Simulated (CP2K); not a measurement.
# InCNF2 (SMILES N#[C][In]([F])[F]) at GFN1-xTB

Aim: the vertical electron affinity of InCNF2 at GFN1-xTB, from 2 runs. 

The calculation is run with CP2K 2026.2.

3 further runs of the same task are left out: 2 that didn't finish, 1 set aside as unsound or not needed. Runs told in other sessions of the task aren't counted.

**1. The system as given**

InCNF2: 5 atoms, total charge 0, spin state singlet. SMILES: `N#[C][In]([F])[F]`. The coordinates come from a PBE0-D4/def2-TZVP relaxation.

Bond lengths: N1–C2 1.152 Å, C2–In3 2.072 Å, In3–F4 1.919 Å, In3–F5 1.919 Å. Angles: N1–C2–In3 180.0°, C2–In3–F4 123.5°, C2–In3–F5 123.5°, F4–In3–F5 112.9°.

**2. A single-point energy at GFN1-xTB**

run.inp

```
&GLOBAL
 PROJECT run
 RUN_TYPE ENERGY
 PRINT_LEVEL MEDIUM
&END

&FORCE_EVAL
 METHOD Quickstep
 &DFT
  CHARGE 0
  MULTIPLICITY 1
  &QS
   METHOD XTB
   EPS_DEFAULT 1.0E-10
   &XTB
    GFN_TYPE TBLITE
    &TBLITE
     METHOD GFN1
    &END
    CHECK_ATOMIC_CHARGES F
   &END
  &END
  ! isolated system
  &POISSON
   PERIODIC NONE
   POISSON_SOLVER ANALYTIC
  &END
  &SCF
   SCF_GUESS ATOMIC
   EPS_SCF 1.0E-06
   MAX_SCF 150
   ADDED_MOS 4
   &DIAGONALIZATION
    ALGORITHM STANDARD
   &END
   &MIXING
    METHOD DIRECT_P_MIXING
    ALPHA 0.4
   &END
   &SMEAR ON
    METHOD FERMI_DIRAC
    ELECTRONIC_TEMPERATURE [K] 300
   &END
  &END
  ! extra output
  &PRINT
   &MOMENTS
    PERIODIC F
    REFERENCE COM
    MAX_MOMENT 1
   &END
   &MO ON
    ENERGIES T
    OCCUPATION_NUMBERS T
    NDIGITS 6
    &EACH
     QS_SCF 0
    &END
    ADD_LAST NUMERIC
   &END
   &HIRSHFELD OFF
   &END
  &END
 &END
 &SUBSYS
  ! box in angstrom
  &CELL
   ABC [angstrom] 19.2 19.8 19
   PERIODIC NONE
  &END
  &COORD
   N     11.185050     8.008200    10.982550
   C     10.611950     8.710100    10.271550
   In     9.581050     9.972700     8.992650
   F      8.014950     9.445600     8.017450
   F     10.092150    11.791800     8.659250
  &END
 &END
&END
```

Started as:

```bash
$ OMP_NUM_THREADS=1 cp2k.psmp -i run.inp -o run.out
```

The program printed:

```text
CP2K| version string:                                       CP2K version 2026.2
[...]
 GLOBAL| Method name                                                        CP2K
[...]
 GLOBAL| Run type                                                         ENERGY
[...]
                             - Atoms:                                          5
[...]
                             - Spherical basis functions:                     25
[...]
 Number of electrons:                                                         26
[...]
  *** SCF run converged in    13 steps ***
[...]
  Fermi energy:                                                -0.32903033104705
[...]
 TB_DIPOLE| Moment [Debye]          1.00260875      -1.22773212       1.24342681
 TB_DIPOLE| Derivative [a.u.]       0.00000000       0.00000000       0.00000000
[...]
 ENERGY| Total FORCE_EVAL ( QS ) energy [hartree]            -17.088224703285256
[...]
```

It took 0.28 s on 1 thread of Arm Neoverse V1, shared host.

**3. The doublet anion, same level**

mol.inp

```
&global
  project_name mol
  run_type ENERGY
  print_level MEDIUM
&end global
&force_eval
  method QS
  &dft
    charge -1
    multiplicity 2
    uks T
    &qs
      method XTB
      eps_default 1.0E-10
      &xtb
        gfn_type TBLITE
        &tblite
          method GFN1
        &end tblite
        check_atomic_charges F
      &end xtb
    &end qs
    &poisson
      periodic NONE
      poisson_solver ANALYTIC
    &end poisson
    &scf
      scf_guess ATOMIC
      eps_scf 1.0E-06
      max_scf 150
      added_mos 4
      &diagonalization
        algorithm STANDARD
      &end diagonalization
      &mixing
        method DIRECT_P_MIXING
        alpha 0.4
      &end mixing
      &smear ON
        method FERMI_DIRAC
        electronic_temperature [K] 300
        fixed_magnetic_moment 1.0
      &end smear
    &end scf
    &print
      &moments
        periodic F
        reference COM
        max_moment 1
      &end moments
      &mo ON
        energies T
        occupation_numbers T
        ndigits 6
        &each
          qs_scf 0
        &end each
        add_last NUMERIC
      &end mo
      &hirshfeld OFF
      &end hirshfeld
    &end print
  &end dft
  &subsys
    &cell
      abc 19.2 19.8 19
      periodic NONE
    &end cell
    &coord
      N     11.185050     8.008200    10.982550
      C     10.611950     8.710100    10.271550
      In     9.581050     9.972700     8.992650
      F      8.014950     9.445600     8.017450
      F     10.092150    11.791800     8.659250
    &end coord
  &end subsys
&end force_eval
```

Started as:

```bash
$ OMP_NUM_THREADS=1 cp2k.psmp -i mol.inp -o mol.out
```

The program printed:

```text
CP2K| version string:                                       CP2K version 2026.2
[...]
 GLOBAL| Method name                                                        CP2K
[...]
 GLOBAL| Run type                                                         ENERGY
[...]
                             - Atoms:                                          5
[...]
                             - Spherical basis functions:                     25
[...]
 Number of electrons:                                                         14
[...]
  *** SCF run converged in    15 steps ***
[...]
  Fermi energy:                                                -0.09529837665724
[...]
 TB_DIPOLE| Moment [Debye]          0.31985274      -0.39153753       0.39638790
 TB_DIPOLE| Derivative [a.u.]       0.00000000       0.00000000       0.00000000
[...]
 ENERGY| Total FORCE_EVAL ( QS ) energy [hartree]            -17.280036930417133
[...]
```

It took 0.32 s on 1 thread of Arm Neoverse V1, shared host.

**4. Summary of results**

Level: GFN1-xTB.

| quantity | value |
| --- | --- |
| singlet InCNF2: total energy | -17.08822 Eh |
| singlet InCNF2: dipole moment (from atomic charges alone) | 2.01 D |
| singlet InCNF2: HOMO energy | -13.01 eV |
| singlet InCNF2: LUMO energy | -8.06 eV |
| singlet InCNF2: HOMO–LUMO gap | 4.95 eV |
| singlet InCNF2: dispersion energy | -3.01 kJ/mol |
| doublet anion: total energy | -17.28004 Eh |
| doublet anion: HOMO energy (highest over α and β) | -2.47 eV |
| doublet anion: LUMO energy (lowest over α and β) | -2.13 eV |
| doublet anion: dispersion energy | -3.01 kJ/mol |
| vertical electron affinity (to the doublet anion) | 5.219 eV |

In words: At fixed nuclei the extra electron is bound by 5.22 eV (504 kJ/mol). A minimal valence basis can't be trusted even for the sign of an electron affinity. No empirical shift is applied, and without it xTB methods put this difference several eV too high. The dipole (singlet InCNF2) comes from point charges on the atoms alone, without atomic dipoles, so it is partial.
